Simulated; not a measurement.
# SnPb2O3: properties of a relaxed candidate, part 2 of 2

Aim: for this structure of SnPb2O3, get its elastic tensor and locate the band edges and the effective masses.

DFT PBE, scalar-relativistic, plane waves, PAW. Earlier steps stand in the parts before.

### Step 4. Eigenvalues a small step from each edge

input.yaml

```yaml
crystal:
  lattice:
    - [3.9853942, 0.0, 0.0]
    - [0.0, 3.9853942, 0.0]
    - [0.0, 0.0, 16.3907388]
  atoms:
    - { symbol: Sn, position: [0.5, 0.0, 0.916363] }
    - { symbol: Sn, position: [0.0, 0.5, 0.083637] }
    - { symbol: Pb, position: [0.5, 0.0, 0.226279] }
    - { symbol: Pb, position: [0.5, 0.0, 0.574254] }
    - { symbol: Pb, position: [0.0, 0.5, 0.425746] }
    - { symbol: Pb, position: [0.0, 0.5, 0.773721] }
    - { symbol: O, position: [0.5, 0.5, 0.848313] }
    - { symbol: O, position: [0.5, 0.5, 0.151687] }
    - { symbol: O, position: [0.5, 0.5, 0.5] }
    - { symbol: O, position: [0.0, 0.0, 0.848313] }
    - { symbol: O, position: [0.0, 0.0, 0.151687] }
    - { symbol: O, position: [0.0, 0.0, 0.5] }
basis:
  ecutwfc: 420
kpoints:
  mp_grid: { grid: [8, 8, 2] }
hamiltonian:
  xc: pbe
scf:
  occupations: { method: gaussian, width: 0.02 }
output:
  forces: false
  stress: false
  eigenvalues: true
  eigenstates:
    kpoints:
      - [-0.125, 0.125, 0.0]
      - [-0.112314096, 0.125, 0.0]
      - [-0.137685904, 0.125, 0.0]
      - [-0.125, 0.137685904, 0.0]
      - [-0.125, 0.112314096, 0.0]
      - [-0.125, 0.125, 0.052173342]
      - [-0.125, 0.125, -0.052173342]
      - [-0.116029711, 0.133970289, 0.0]
      - [-0.133970289, 0.116029711, 0.0]
      - [-0.116029711, 0.125, 0.036892124]
      - [-0.133970289, 0.125, -0.036892124]
      - [-0.125, 0.133970289, 0.036892124]
      - [-0.125, 0.116029711, -0.036892124]
      - [-0.11767579, 0.13232421, 0.030122293]
      - [-0.13232421, 0.11767579, -0.030122293]
      - [0.5, 0.5, 0.0]
      - [0.512685904, 0.5, 0.0]
      - [0.487314096, 0.5, 0.0]
      - [0.5, 0.512685904, 0.0]
      - [0.5, 0.487314096, 0.0]
      - [0.5, 0.5, 0.052173342]
      - [0.5, 0.5, -0.052173342]
      - [0.508970289, 0.508970289, 0.0]
      - [0.491029711, 0.491029711, 0.0]
      - [0.508970289, 0.5, 0.036892124]
      - [0.491029711, 0.5, -0.036892124]
      - [0.5, 0.508970289, 0.036892124]
      - [0.5, 0.491029711, -0.036892124]
      - [0.50732421, 0.50732421, 0.030122293]
      - [0.49267579, 0.49267579, -0.030122293]
    e_range: [-2.71693, 2.71693]
checkpoint:
  read: start.run
  write: ck
  compress: false
  write_wavefunctions: false
  write_every: 100000
```

Started as:

```bash
$ dft run input.yaml --threads 4 --pin off --max-ram 8192MiB --backend cpu --events-out ev --progress --plain --runs-dir out
```

The program printed:

```text
[... 34 lines left out ...]
SCF 1 converged in 3 iterations: F = -63077.597216 eV  dr2 = 5.23e-9
NSCF: frozen V_eff on 30 k-points
SCF converged after 3 iterations
Free energy (F): -63077.597216 eV
Harris-Foulkes:  -63077.597216 eV  (|F-HF|=3.00e-9)
Internal energy: -63077.597216 eV  (E = F + TS)
E sigma→0 (E₀):  -63077.597216 eV
Fermi energy:    8.092842 eV
--- Per-component energies (eV) ---
  E_band       = -568.689831
  E_kinetic    = 2572.013810
  E_local      = -10556.283366  (includes V_loc(G=0)·N_el)
  E_nonlocal   = 1627.603221
  E_hartree    = 4667.546169
  E_xc         = -2087.964194
  E_vxc        = -1282.513013  (∫ρ·V_xc dr)
  E_paw        = -50844.372827  (= ΣΔE_a)
  E_vpaw       = -2264.619389  (= ΣTr[D̂ρ^β])
  E_aug_tail   = 0.014362  (compensation charges beyond the density's cutoff)
  E_ewald      = -8456.154390
  E_smearing   = -0.000000  (= −TS)
  E_closure    = 0.000000  (closes the sum)
  Σ components = -63077.597216   (vs F -63077.597216, Δ=0.00e0)
--- Band table (eV; the first three rows and the last of 30) ---
  k-point 0: bands = ["-13.3738", "-13.3656", "-13.1719", "-13.1719", "-13.1635", "-13.1586", "-13.1538", "-13.1538", "-13.1528", "-13.1504", "-11.1929", "-11.1703", "-11.1594", "-10.6956", "-10.1598", "-10.1596", "-8.9786", "-8.9786", "-8.9672", "-8.9255", "-8.9086", "-8.9086", "-8.9063", "-8.9063", "-8.8697", "-8.8690", "-8.8593", "-8.8410", "-8.8404", "-8.8261", "-8.8261", "-8.8119", "-8.8000", "-7.9500", "-7.9500", "-7.4771", "-1.0005", "-0.5666", "-0.1116", "1.2246", "2.0632", "2.7390", "2.7390", "2.7872", "2.7872", "2.9892", "2.9892", "3.2606", "5.2330", "5.2663", "5.3466", "5.3649", "5.3649", "5.3671", "5.3671", "5.4783", "5.4783", "6.3743", "6.5289", "7.4021", "8.9316", "8.9350", "9.4910", "11.4311", "11.5208", "11.6172", "11.6172", "11.7053", "11.7053", "11.7900", "12.9723", "12.9723"]
  k-point 1: bands = ["-13.3738", "-13.3656", "-13.1719", "-13.1719", "-13.1635", "-13.1586", "-13.1538", "-13.1538", "-13.1528", "-13.1504", "-11.1928", "-11.1705", "-11.1593", "-10.6956", "-10.1597", "-10.1597", "-8.9786", "-8.9786", "-8.9672", "-8.9255", "-8.9087", "-8.9087", "-8.9063", "-8.9063", "-8.8695", "-8.8692", "-8.8593", "-8.8410", "-8.8404", "-8.8261", "-8.8261", "-8.8119", "-8.8000", "-7.9500", "-7.9500", "-7.4771", "-1.0251", "-0.3614", "-0.3389", "1.4262", "1.8455", "2.7401", "2.7401", "2.7859", "2.7859", "2.9896", "2.9896", "3.3464", "5.2331", "5.2666", "5.3466", "5.3643", "5.3643", "5.3676", "5.3676", "5.4783", "5.4783", "6.1227", "6.8507", "7.3162", "8.8926", "8.9675", "9.4805", "11.3890", "11.4642", "11.4642", "11.5495", "11.8485", "12.1600", "12.1600", "12.2694", "12.2694"]
  k-point 2: bands = ["-13.3658", "-13.3588", "-13.1904", "-13.1758", "-13.1712", "-13.1616", "-13.1555", "-13.1524", "-13.1519", "-13.1428", "-11.1644", "-11.1126", "-11.1017", "-10.7080", "-10.1763", "-10.1761", "-8.9766", "-8.9732", "-8.9569", "-8.9163", "-8.9084", "-8.9060", "-8.8916", "-8.8881", "-8.8735", "-8.8607", "-8.8601", "-8.8455", "-8.8450", "-8.8316", "-8.8172", "-8.8018", "-8.7610", "-7.9795", "-7.9792", "-7.5141", "-0.9571", "-0.5280", "-0.1344", "1.1657", "1.9196", "2.5876", "2.7611", "2.8276", "2.8733", "2.9450", "3.0764", "3.1622", "5.0036", "5.0231", "5.0870", "5.2538", "5.2551", "5.3546", "5.3733", "5.4167", "5.5151", "6.4711", "6.5635", "7.4654", "9.2582", "9.3060", "9.8876", "10.5625", "10.6867", "11.6089", "11.7551", "11.8430", "12.1344", "12.2466", "12.5193", "12.7262"]
  k-point 29: bands = ["-13.2976", "-13.2976", "-13.2769", "-13.2769", "-13.1769", "-13.1769", "-13.1587", "-13.1587", "-13.1246", "-13.1246", "-10.8752", "-10.8752", "-10.4477", "-10.4477", "-10.4388", "-10.4388", "-8.9165", "-8.9165", "-8.9087", "-8.9087", "-8.8437", "-8.8437", "-8.8368", "-8.8368", "-8.8228", "-8.8228", "-8.8137", "-8.8137", "-8.8041", "-8.8041", "-8.3212", "-8.3212", "-8.3198", "-8.3198", "-7.9890", "-7.9890", "-1.0523", "-1.0523", "-1.0252", "-1.0252", "-0.1738", "-0.1738", "3.3933", "3.3933", "3.5259", "3.5259", "3.6107", "3.6107", "4.9910", "4.9910", "5.1374", "5.1374", "5.8783", "5.8783", "6.0826", "6.0826", "6.0848", "6.0848", "6.2162", "6.2162", "8.9714", "8.9714", "9.0043", "9.0043", "10.6909", "10.6909", "11.0499", "11.0499", "12.2069", "12.2069", "12.3969", "12.3969"]
```

It took 13 s on 4 threads of Arm Neoverse V2, shared host; peak memory 0.91 GiB.

The search puts the valence top at k = (-0.125, 0.125, 0.000) and the conduction bottom at (0.500, 0.500, 0.000), 1.22 eV apart.

Effective masses from the curvature, by central differences over 0.02 1/Å, in electron masses along Cartesian directions (n/a: flat, of the wrong sign, or not an extremum):

```
 carrier  band     x     y     z  [110]  [101]  [011]  [111]
    hole    60  2.08  2.08  2.11  15.46   2.13   2.13   5.30
electron    61  0.39  0.39  0.48   0.40   0.43   0.43   0.42
electron    62  0.39  0.39  0.48   0.38   0.43   0.43   0.41
```

Spin-orbit coupling is left out. With atoms this heavy it can split or remix the bands at the edges, so these masses can change.

### Step 5. Outcome

This closing draws on all 2 parts.

| quantity | value |
| --- | --- |
| C11, C12, C44 (relaxed-ion) | 60, 56, 7 GPa |
| C33, C13, C66 (relaxed-ion) | 9, 5, 56 GPa |
| B, G, E (Hill) (relaxed-ion) | 19, 12, 29 GPa |
| Poisson ratio (relaxed-ion) | 0.24 |
| Debye temperature | 148 K |
| gap over the zone | 1.22 eV, indirect |
| valence top, conduction bottom (fractional k) | (-0.125, 0.125, 0.000), (0.500, 0.500, 0.000) |
| hole masses | 2.08 to 15.46 m0 along the directions sampled |
| electron masses | 0.38 to 0.48 m0 along the directions sampled |

What this shows: It is stable against strain: the least eigenvalue of C is 4 GPa. By Pugh's rule of thumb B/G = 1.61 (under 1.75) points to a brittle solid; Young's modulus ranges from about 8 to 111 GPa with direction. Electron masses come out at 0.38 to 0.48 and hole masses at 2.08 to 15.46 m0. These cover the sampled directions only. Spin-orbit coupling is left out, which matters for the bands of Pb.
